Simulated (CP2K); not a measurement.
# PBE/DZVP-MOLOPT-SR-GTH (core potential) run of CH2BCl2F (SMILES FB(Cl)CCl)

Aim: the energy change on altering one bond length of CH2BCl2F at PBE/DZVP-MOLOPT-SR-GTH (core potential), from 2 runs. 

Program for the calculation: CP2K 2026.2.

### Step 1. The structure to begin with

CH2BCl2F has 7 atoms, charge 0, and is taken as a singlet. As SMILES, `FB(Cl)CCl`. The shape is that of a PBE0-D4/def2-TZVP optimisation. This is one conformer, not always the lowest.

Bond lengths: F1–B2 1.315 Å, B2–Cl3 1.747 Å, B2–C4 1.569 Å, C4–Cl5 1.795 Å, C4–H6 1.089 Å, C4–H7 1.087 Å. Angles: F1–B2–Cl3 118.1°, F1–B2–C4 120.1°, Cl3–B2–C4 121.8°, B2–C4–Cl5 103.6°, B2–C4–H6 113.2°, B2–C4–H7 114.4°, Cl5–C4–H6 107.3°, Cl5–C4–H7 107.4°, H6–C4–H7 110.3°.

### Step 2. The energy at PBE/DZVP-MOLOPT-SR-GTH (core potential)

gas.inp

```
&global
  project gas
  run_type ENERGY
  print_level MEDIUM
&end global

&force_eval
  method QUICKSTEP
  &dft
    basis_set_file_name BASIS_MOLOPT
    potential_file_name GTH_POTENTIALS
    &qs
      method GPW
      eps_default 1.0E-10
    &end qs
    ! plane-wave cutoff in Ry
    &mgrid
      cutoff 400
      rel_cutoff 50
      ngrids 4
    &end mgrid
    ! isolated system
    &poisson
      periodic NONE
      poisson_solver MULTIPOLE
    &end poisson
    ! self-consistent field
    &scf
      scf_guess ATOMIC
      eps_scf 1.0E-06
      max_scf 100
      added_mos 5
      &diagonalization
        algorithm STANDARD
      &end diagonalization
      &mixing
        method PULAY_MIXING
        alpha 0.2
        nbuffer 8
      &end mixing
    &end scf
    ! functional
    &xc
      &xc_functional PBE
      &end xc_functional
    &end xc
    ! extra output
    &print
      &moments
        periodic F
        reference COM
        max_moment 1
      &end moments
      &mo ON
        energies T
        occupation_numbers T
        ndigits 6
        &each
          qs_scf 0
        &end each
        add_last NUMERIC
      &end mo
      &hirshfeld OFF
      &end hirshfeld
    &end print
  &end dft
  ! atoms, cell and kinds
  &subsys
    &cell
      abc 9.9 10.6 9.5
      periodic NONE
    &end cell
    &coord
      UNIT bohr
      F      2.7389690    -1.4516876     1.9250640
      B      0.6706638    -1.4114364     0.5482095
      Cl    -0.4695969    -4.2777730    -0.6302237
      C     -0.6740653     1.1642603    -0.0400622
      Cl     0.9159503     2.2748523    -2.8221170
      H     -0.3960866     2.5781534     1.4303337
      H     -2.6701830     0.9951298    -0.4975649
    &end coord
    &topology
      &center_coordinates
      &end center_coordinates
    &end topology
    &kind F
      basis_set DZVP-MOLOPT-SR-GTH-q7
      potential GTH-PBE-q7
    &end kind
    &kind B
      basis_set DZVP-MOLOPT-SR-GTH-q3
      potential GTH-PBE-q3
    &end kind
    &kind Cl
      basis_set DZVP-MOLOPT-SR-GTH-q7
      potential GTH-PBE-q7
    &end kind
    &kind C
      basis_set DZVP-MOLOPT-SR-GTH-q4
      potential GTH-PBE-q4
    &end kind
    &kind H
      basis_set DZVP-MOLOPT-SR-GTH-q1
      potential GTH-PBE-q1
    &end kind
  &end subsys
&end force_eval
```

On the command line:

```sh
$ OMP_NUM_THREADS=1 cp2k.psmp -i gas.inp > gas.out 2>&1
```

Standard output:

```text
CP2K| version string:                                       CP2K version 2026.2
[...]
 GLOBAL| Method name                                                        CP2K
[...]
 GLOBAL| Run type                                                         ENERGY
[...]
 DFT| Spin restricted Kohn-Sham (RKS) calculation                            RKS
 DFT| Multiplicity                                                             1
[...]
 DFT| Charge                                                                   0
[...]
 FUNCTIONAL| PBE:
 QS| Method:                                                                 GPW
[...]
 QS| Density cutoff [a.u.]:                                                200.0
[...]
 QS| Relative density cutoff [a.u.]:                                        25.0
[...]
                             - Atoms:                                          7
[...]
                             - Spherical basis functions:                     75
[...]
 Number of electrons:                                                         30
[...]
     1 NoMix/Diag. 0.20E+00    0.9     1.41558188       -63.6842857451 -6.37E+01
[...]
    15 Pulay/Diag. 0.20E+00    1.0     0.00000095       -63.9994705339 -4.74E-06
  *** SCF run converged in    15 steps ***
[...]
  Overlap energy of the core charge distribution:               0.00000202709911
  Self energy of the core charge distribution:               -153.95536314529375
  Core Hamiltonian energy:                                     40.87466448300722
  Hartree energy:                                              63.11848802849915
  Exchange-correlation energy:                                -14.03726192719398
  Total energy:                                               -63.99947053388225
[...]
                     Mulliken Population Analysis
 #  Atom  Element  Kind  Atomic population                           Net charge
       1     F        1          7.149333                             -0.149333
       2     B        2          2.701802                              0.298198
       3     Cl       3          7.063525                             -0.063525
       4     C        4          4.266512                             -0.266512
       5     Cl       3          7.014567                             -0.014567
       6     H        5          0.902010                              0.097990
       7     H        5          0.902251                              0.097749
 # Total charge                             30.000000                 -0.000000
[...]
  Dipole moment [Debye]
    X= -0.1259097E+01 Y=  0.4654490E+00 Z=  0.8215425E+00  Total=      1.5738174
 ENERGY| Total FORCE_EVAL ( QS ) energy [hartree]            -63.999470533882253
[...]
```

Wall time 17 s (1 thread of Arm Neoverse V2, shared host); peak memory 1.3 GiB.

### Step 3. The distorted shape, same level

run.inp

```
&GLOBAL
   PROJECT_NAME run
   RUN_TYPE ENERGY
   PRINT_LEVEL MEDIUM
&END

&FORCE_EVAL
   METHOD QUICKSTEP
   &DFT
      BASIS_SET_FILE_NAME BASIS_MOLOPT
      POTENTIAL_FILE_NAME GTH_POTENTIALS
      CHARGE 0
      MULTIPLICITY 1
      &QS
         METHOD GPW
         EPS_DEFAULT 1.0E-10
      &END
      # real-space grids
      &MGRID
         CUTOFF 400
         REL_CUTOFF 50
         NGRIDS 4
      &END
      &POISSON
         PERIODIC NONE
         POISSON_SOLVER MULTIPOLE
      &END
      # SCF settings
      &SCF
         SCF_GUESS ATOMIC
         EPS_SCF 1.0E-06
         MAX_SCF 50
         &OT ON
            MINIMIZER DIIS
            PRECONDITIONER FULL_ALL
         &END
         &OUTER_SCF
            EPS_SCF 1.0E-06
            MAX_SCF 5
         &END
      &END
      # functional
      &XC
         &XC_FUNCTIONAL PBE
         &END
      &END
      # extra output
      &PRINT
         &MOMENTS
            PERIODIC F
            REFERENCE COM
            MAX_MOMENT 1
         &END
         &MO_CUBES
            NLUMO 5
            NHOMO -1
            WRITE_CUBE F
         &END
         &HIRSHFELD OFF
         &END
      &END
   &END
   &SUBSYS
      &CELL
         ABC [angstrom] 10.2 10.6 9.5
         PERIODIC NONE
      &END
      &COORD
         F      1.766298    -0.741349     1.091332
         B      0.671798    -0.720049     0.362732
         Cl     0.068398    -2.236849    -0.260868
         C     -0.039802     0.642951     0.051432
         Cl     0.801598     1.230651    -1.420768
         H      0.107298     1.391151     0.829532
         H     -1.413000     0.526600    -0.263300
      &END
      &TOPOLOGY
         &CENTER_COORDINATES
         &END
      &END
      &KIND F
         BASIS_SET DZVP-MOLOPT-SR-GTH-q7
         POTENTIAL GTH-PBE-q7
      &END
      &KIND B
         BASIS_SET DZVP-MOLOPT-SR-GTH-q3
         POTENTIAL GTH-PBE-q3
      &END
      &KIND Cl
         BASIS_SET DZVP-MOLOPT-SR-GTH-q7
         POTENTIAL GTH-PBE-q7
      &END
      &KIND C
         BASIS_SET DZVP-MOLOPT-SR-GTH-q4
         POTENTIAL GTH-PBE-q4
      &END
      &KIND H
         BASIS_SET DZVP-MOLOPT-SR-GTH-q1
         POTENTIAL GTH-PBE-q1
      &END
   &END
&END
```

On the command line:

```sh
$ OMP_NUM_THREADS=1 cp2k.psmp -i run.inp > run.out 2>&1
```

Standard output:

```text
CP2K| version string:                                       CP2K version 2026.2
[...]
 GLOBAL| Method name                                                        CP2K
[...]
 GLOBAL| Run type                                                         ENERGY
[...]
 DFT| Spin restricted Kohn-Sham (RKS) calculation                            RKS
 DFT| Multiplicity                                                             1
[...]
 DFT| Charge                                                                   0
[...]
 FUNCTIONAL| PBE:
 QS| Method:                                                                 GPW
[...]
 QS| Density cutoff [a.u.]:                                                200.0
[...]
 QS| Relative density cutoff [a.u.]:                                        25.0
[...]
                             - Atoms:                                          7
[...]
                             - Spherical basis functions:                     75
[...]
 Number of electrons:                                                         30
[...]
     1 OT DIIS     0.15E+00    0.9     0.18994476       -61.8315474717 -6.18E+01
[...]
    24 OT DIIS     0.15E+00    0.9     0.00000099       -63.9632626689 -8.01E-11
  *** SCF run converged in    24 steps ***
[...]
  Overlap energy of the core charge distribution:               0.00000169119483
  Self energy of the core charge distribution:               -153.95536314529375
  Core Hamiltonian energy:                                     40.65208814888864
  Hartree energy:                                              63.29618666847729
  Exchange-correlation energy:                                -13.95617603215037
  Total energy:                                               -63.96326266888336
[...]
                     Mulliken Population Analysis
 #  Atom  Element  Kind  Atomic population                           Net charge
       1     F        1          7.148762                             -0.148762
       2     B        2          2.745515                              0.254485
       3     Cl       3          7.063558                             -0.063558
       4     C        4          4.312728                             -0.312728
       5     Cl       3          7.010105                             -0.010105
       6     H        5          0.906975                              0.093025
       7     H        5          0.812358                              0.187642
 # Total charge                             30.000000                  0.000000
[...]
  Dipole moment [Debye]
    X= -0.1282257E+01 Y=  0.5038349E+00 Z=  0.7461991E+00  Total=      1.5667943
[...]
 HOMO - LUMO gap [eV] :    4.851425
 ENERGY| Total FORCE_EVAL ( QS ) energy [hartree]            -63.963262668883360
[...]
```

Run time: 25 s. Hardware: 1 thread of Arm Neoverse V2, shared host; peak memory 0.79 GiB.

### Step 4. Summary of results

At PBE/DZVP-MOLOPT-SR-GTH (core potential):

| quantity | value |
| --- | --- |
| first shape: total energy | -63.99947 Eh |
| first shape: dipole moment | 1.57 D |
| first shape: HOMO energy | -7.09 eV |
| first shape: LUMO energy | -2.22 eV |
| first shape: HOMO–LUMO gap | 4.87 eV |
| distorted shape: total energy | -63.96326 Eh |
| distorted shape: dipole moment | 1.57 D |
| distorted shape: HOMO energy | -7.05 eV |
| distorted shape: LUMO energy | -2.20 eV |
| distorted shape: HOMO–LUMO gap | 4.85 eV |
| energy change with the C4–H7 bond stretched from 1.087 to 1.414 Å | 0.985 eV |

In words: With the C4–H7 bond stretched from 1.087 to 1.414 Å the energy rises by 0.99 eV (95.1 kJ/mol). The first shape isn't relaxed at this level, so the change isn't measured from a minimum.
